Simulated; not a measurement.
# C9: batch in weak fields, harmonic vibrations and relaxing the atoms, part 2 of 2

The task, for C9: 5 runs in a chain (batch in weak fields, harmonic vibrations and relaxing the atoms).

DFT B3LYP, Gaussian basis 6-31g*, and further levels as typed in the inputs. Earlier steps stand in the parts before.

## Step 5: Relaxing the atoms: B3LYP, Gaussian basis cc-pVDZ

File input.yaml:

```yaml
relax:
  f_tol: 0.001
  max_steps: 200
crystal:
  periodic: [false, false, false]
  atoms:
    - { symbol: C, position_ang: [0.0, 0.0, -5.155] }
    - { symbol: C, position_ang: [0.0, 0.0, -3.855] }
    - { symbol: C, position_ang: [0.0, 0.0, -2.57] }
    - { symbol: C, position_ang: [0.0, 0.0, -1.285] }
    - { symbol: C, position_ang: [0.0, 0.0, 0.0] }
    - { symbol: C, position_ang: [0.0, 0.0, 1.285] }
    - { symbol: C, position_ang: [0.0, 0.0, 2.57] }
    - { symbol: C, position_ang: [0.0, 0.0, 3.855] }
    - { symbol: C, position_ang: [0.0, 0.0, 5.155] }
basis:
  gaussian: { orbitals: cc-pVDZ }
hamiltonian:
  xc: { name: B3LYP }
```

On the command line:

```console
$ dft run input.yaml --threads 8 --pin off --max-ram 16384MiB --backend cpu --events-out ev --progress --plain --runs-dir out
```

Log, cut to the lines that bear on the results:

```text
Warning: RAYON_NUM_THREADS=8 ignored (pool sized by the plan → 8); use --threads N
[...]
Functional definition: B3LYP
[...]
1356 factors; integrals over basis functions are off by at most 1.4e-4 eV
[...]
mean field -9321.10633028 eV, -342.5443395651 hartree, gradient 2.2e-5 eV, S^2 0.000000; 0 other end points of the search recorded, 0 dependent functions left out
[...]
reference -9321.10657346 eV, -342.5443485017 hartree; 27, 27 occupied and 99, 99 virtual orbitals, 1356 factors
relax step   1: F+E_penalty+E_count = -9321.10633028 eV  Δ(F+E_penalty+E_count) = +0.000e0 eV  max|allowed force component| = 1.210e0 eV/Å  Δτ_max = 0.0000 Å  (37 SCF iters, accepted)
[...]
relax step   4: F+E_penalty+E_count = -9321.12059804 eV  Δ(F+E_penalty+E_count) = -7.260e-7 eV  max|allowed force component| = 1.054e-3 eV/Å  Δτ_max = 0.0001 Å  (25 SCF iters, accepted)
[...]
reference -9321.12084122 eV, -342.5448728321 hartree; 27, 27 occupied and 99, 99 virtual orbitals, 1356 factors
Total energy: -9321.12084122 eV, -342.5448728321 hartree
Atom 0 at     0.000000     0.000000    -5.157179 Å, force     0.000000     0.000000    -0.000012 eV/Å
Atom 1 at     0.000000     0.000000    -3.862167 Å, force    -0.000000    -0.000000    -0.000008 eV/Å
Atom 2 at    -0.000000    -0.000000    -2.564444 Å, force     0.000000     0.000000    -0.000052 eV/Å
Atom 3 at    -0.000000    -0.000000    -1.285009 Å, force    -0.000000     0.000000     0.000030 eV/Å
Atom 4 at    -0.000000    -0.000000     0.000000 Å, force     0.000000    -0.000000    -0.000000 eV/Å
Atom 5 at    -0.000000    -0.000000     1.285009 Å, force     0.000000    -0.000000    -0.000030 eV/Å
Atom 6 at    -0.000000    -0.000000     2.564444 Å, force    -0.000000     0.000000     0.000052 eV/Å
Atom 7 at     0.000000     0.000000     3.862167 Å, force     0.000000     0.000000     0.000009 eV/Å
Atom 8 at     0.000000     0.000000     5.157179 Å, force     0.000000     0.000000     0.000012 eV/Å
Dipole moment:     0.000000    -0.000000     0.000000 e Å
```

Run time: 6.3 s. Hardware: 8 threads of Arm Neoverse V1, shared host; peak memory 0.31 GiB.

Relaxation path:

| step | E - E(step 1) (eV) | largest force component (eV/Å) |
| --- | --- | --- |
| 1 | 0.0000 | 1.2100 |
| 2 | -0.0136 | 0.2592 |
| 3 | -0.0143 | 0.0070 |
| 4 | -0.0143 | 0.0011 |
| 5 | -0.0143 | 0.0001 |

Step 1 is the start.

Before: Bond lengths: C1–C2 1.300 Å, C2–C3 1.285 Å, C3–C4 1.285 Å, C4–C5 1.285 Å, C5–C6 1.285 Å, C6–C7 1.285 Å, C7–C8 1.285 Å, C8–C9 1.300 Å. Angles: C1–C2–C3 180.0°, C2–C3–C4 180.0°, C3–C4–C5 180.0°, C4–C5–C6 180.0°, C5–C6–C7 180.0°, C6–C7–C8 180.0°, C7–C8–C9 180.0°.

After: Bond lengths: C1–C2 1.295 Å, C2–C3 1.298 Å, C3–C4 1.279 Å, C4–C5 1.285 Å, C5–C6 1.285 Å, C6–C7 1.279 Å, C7–C8 1.298 Å, C8–C9 1.295 Å. Angles: C1–C2–C3 180.0°, C2–C3–C4 180.0°, C3–C4–C5 180.0°, C4–C5–C6 180.0°, C5–C6–C7 180.0°, C6–C7–C8 180.0°, C7–C8–C9 180.0°.

## Step 6: Batch in weak fields

It takes final geometries of earlier steps.

File input.yaml:

```yaml
hamiltonian:
  xc: { name: B3LYP }
batch:
  members: [f0p.yaml, f0m.yaml, f1p.yaml, f1m.yaml, f2p.yaml, f2m.yaml]
output:
  forces: true
scf:
  lower_state_search: "off"
# f0m.yaml, one of 6 members:
crystal:
  periodic: [false, false, false]
  atoms:
    - { symbol: C, position_ang: [0.0, 0.0, -5.1571787] }
    - { symbol: C, position_ang: [0.0, 0.0, -3.86216718] }
    - { symbol: C, position_ang: [0.0, 0.0, -2.56444352] }
    - { symbol: C, position_ang: [0.0, 0.0, -1.28500878] }
    - { symbol: C, position_ang: [0.0, 0.0, 0.0] }
    - { symbol: C, position_ang: [0.0, 0.0, 1.28500879] }
    - { symbol: C, position_ang: [0.0, 0.0, 2.56444352] }
    - { symbol: C, position_ang: [0.0, 0.0, 3.86216718] }
    - { symbol: C, position_ang: [0.0, 0.0, 5.15717869] }
basis:
  gaussian:
    orbitals: cc-pVDZ
    point_charges:
      - { charge: 2.500062, position_ang: [60.0, 0.0, 0.0] }
      - { charge: -2.500062, position_ang: [-60.0, 0.0, 0.0] }
```

Log, cut to the lines that bear on the results:

```text
Warning: RAYON_NUM_THREADS=8 ignored (pool sized by the plan → 8); use --threads N
[...]
[... 1 set-up line as earlier in the session ...]
[...]
Member 0: Total energy: -9321.12092064 eV, -342.5448757508 hartree
Member 0: Atom 0 at     0.000000     0.000000    -5.157179 Å, force    -0.005116     0.000000    -0.000010 eV/Å
Member 0: Atom 1 at     0.000000     0.000000    -3.862167 Å, force     0.001198    -0.000000    -0.000014 eV/Å
Member 0: Atom 2 at     0.000000     0.000000    -2.564444 Å, force     0.004608     0.000000    -0.000053 eV/Å
Member 0: Atom 3 at     0.000000     0.000000    -1.285009 Å, force    -0.002256     0.000000     0.000027 eV/Å
Member 0: Atom 4 at     0.000000     0.000000     0.000000 Å, force     0.003207    -0.000000     0.000001 eV/Å
Member 0: Atom 5 at     0.000000     0.000000     1.285009 Å, force    -0.002256    -0.000000    -0.000028 eV/Å
[...]
Member 5: Atom 1 at     0.000000     0.000000    -3.862167 Å, force    -0.000000    -0.000000     0.094676 eV/Å
Member 5: Atom 2 at     0.000000     0.000000    -2.564444 Å, force    -0.000000     0.000000    -0.083211 eV/Å
Member 5: Atom 3 at     0.000000     0.000000    -1.285009 Å, force     0.000000     0.000000     0.077520 eV/Å
Member 5: Atom 4 at     0.000000     0.000000     0.000000 Å, force    -0.000000    -0.000000    -0.080922 eV/Å
Member 5: Atom 5 at     0.000000     0.000000     1.285009 Å, force    -0.000000    -0.000000     0.077401 eV/Å
Member 5: Atom 6 at     0.000000     0.000000     2.564444 Å, force    -0.000000    -0.000000    -0.082981 eV/Å
Member 5: Atom 7 at     0.000000     0.000000     3.862167 Å, force     0.000000     0.000000     0.094317 eV/Å
Member 5: Atom 8 at     0.000000     0.000000     5.157179 Å, force    -0.000000     0.000000    -0.047952 eV/Å
Member 5: Dipole moment:    -0.000000     0.000000    -0.099785 e Å
Member 5: Checks for a lower state left out: stability, starts, cluster_reference, orbital_swaps, neighbouring_geometries, increment
```

Wall time 8.3 s (8 threads of Arm Neoverse V1, shared host); peak memory 0.98 GiB.

## Step 7: Harmonic vibrations

It takes the final geometry of step 6.

File input.yaml:

```yaml
crystal:
  periodic: [false, false, false]
  atoms:
    - { symbol: C, position_ang: [0.0, 0.0, -5.1571787] }
    - { symbol: C, position_ang: [0.0, 0.0, -3.86216718] }
    - { symbol: C, position_ang: [0.0, 0.0, -2.56444352] }
    - { symbol: C, position_ang: [0.0, 0.0, -1.28500878] }
    - { symbol: C, position_ang: [0.0, 0.0, 0.0] }
    - { symbol: C, position_ang: [0.0, 0.0, 1.28500879] }
    - { symbol: C, position_ang: [0.0, 0.0, 2.56444352] }
    - { symbol: C, position_ang: [0.0, 0.0, 3.86216718] }
    - { symbol: C, position_ang: [0.0, 0.0, 5.15717869] }
basis:
  gaussian: { orbitals: cc-pVDZ }
hamiltonian:
  xc: { name: B3LYP }
phonons: {}
```

On the command line:

```console
$ dft run input.yaml --threads 8 --pin off --max-ram 16384MiB --backend cpu --events-out ev --progress --plain --runs-dir out
```

Log, cut to the lines that bear on the results:

```text
Warning: RAYON_NUM_THREADS=8 ignored (pool sized by the plan → 8); use --threads N
[...]
[... 1 set-up line as earlier in the session ...]
[...]
1356 factors; integrals over basis functions are off by at most 1.5e-4 eV
[...]
mean field -9321.12059807 eV, -342.5448638966 hartree, gradient 1.5e-5 eV, S^2 0.000000; 0 other end points of the search recorded, 0 dependent functions left out
[...]
reference -9321.12084122 eV, -342.5448728321 hartree; 27, 27 occupied and 99, 99 virtual orbitals, 1356 factors
[...]
1356 factors; integrals over basis functions are off by at most 1.5e-4 eV
mean field -9321.12059548 eV, -342.5448638015 hartree, gradient 1.7e-6 eV, S^2 0.000000; 0 other end points of the search recorded, 0 dependent functions left out
[...]
reference -9321.12083863 eV, -342.5448727371 hartree; 27, 27 occupied and 99, 99 virtual orbitals, 1356 factors
[...]
1356 factors; integrals over basis functions are off by at most 1.5e-4 eV
[...]
Atom 1 at     0.000000     0.000000    -3.862167 Å, force    -0.000000    -0.000000    -0.000009 eV/Å
Atom 2 at     0.000000     0.000000    -2.564444 Å, force     0.000000     0.000000    -0.000052 eV/Å
Atom 3 at     0.000000     0.000000    -1.285009 Å, force    -0.000000     0.000000     0.000032 eV/Å
Atom 4 at     0.000000     0.000000     0.000000 Å, force     0.000000    -0.000000    -0.000000 eV/Å
Atom 5 at     0.000000     0.000000     1.285009 Å, force     0.000000    -0.000000    -0.000032 eV/Å
Atom 6 at     0.000000     0.000000     2.564444 Å, force    -0.000000     0.000000     0.000052 eV/Å
Atom 7 at     0.000000     0.000000     3.862167 Å, force     0.000000     0.000000     0.000009 eV/Å
Atom 8 at     0.000000     0.000000     5.157179 Å, force     0.000000     0.000000     0.000011 eV/Å
Dipole moment:    -0.000000    -0.000000    -0.000000 e Å
Vibrations: 51.15 51.15 129.13 129.13 225.18 225.18 302.94 302.94 463.83 519.01 519.01 641.31 641.31 743.81 743.81 894.93 1293.44 1669.30 1970.02 2131.61 2216.73 2275.60 cm⁻¹, zero-point energy 1.124569 eV
```

It took 24 s on 8 threads of Arm Neoverse V1, shared host; peak memory 0.3 GiB.

Harmonic frequencies from the force constants, with rigid motions projected out (i: imaginary):

| mode | cm⁻¹ | IR (km/mol) |
| --- | --- | --- |
| 1 | 51 | 6.9 |
| 2 | 51 | 6.9 |
| 3 | 129 | 0.0 |
| 4 | 129 | 0.0 |
| 5 | 225 | 9.4 |
| 6 | 225 | 9.4 |
| 7 | 303 | 0.0 |
| 8 | 303 | 0.0 |
| 9 | 464 | 0.0 |
| 10 | 519 | 0.3 |
| 11 | 519 | 0.3 |
| 12 | 642 | 0.0 |
| 13 | 642 | 0.0 |
| 14 | 744 | 7.5 |
| 15 | 744 | 7.5 |
| 16 | 895 | 0.2 |
| 17 | 1294 | 0.0 |
| 18 | 1670 | 401.5 |
| 19 | 1971 | 0.0 |
| 20 | 2133 | 6625.8 |
| 21 | 2218 | 4120.2 |
| 22 | 2277 | 0.0 |

## Step 8: The runs side by side

What follows sums up all 2 parts.

| step | level | energy above the lowest (eV) | charge | 2S+1 typed | ⟨S²⟩ | dipole (D) | time |
| --- | --- | --- | --- | --- | --- | --- | --- |
| 3 | B3LYP, Gaussian basis 6-31g* | n/a | 0 | 1 | 0.00 | 0.00 | 39 s |
| 5 | B3LYP, Gaussian basis cc-pVDZ | 0.000 | 0 | 1 | 0.00 | 0.00 | 6.3 s |
| 7 | B3LYP, Gaussian basis cc-pVDZ | 0.000 | 0 | 1 | 0.00 | 0.00 | 24 s |

Energies compare only among runs of one formula, size, charge, level and basis; each such set counts from its lowest member.

| quantity | value |
| --- | --- |
| mean polarisability (step 2) | 26.17 Å³ |
| harmonic frequencies (step 3) | 53 to 2276 cm⁻¹ |
| zero-point energy (step 3) | 1.165 eV |
| mean polarisability (step 6) | 27.74 Å³ |
| harmonic frequencies (step 7) | 51 to 2277 cm⁻¹ |
| zero-point energy (step 7) | 1.125 eV |

**Reading.** In step 3 all modes are real: a minimum. In step 7 all modes are real: a minimum.
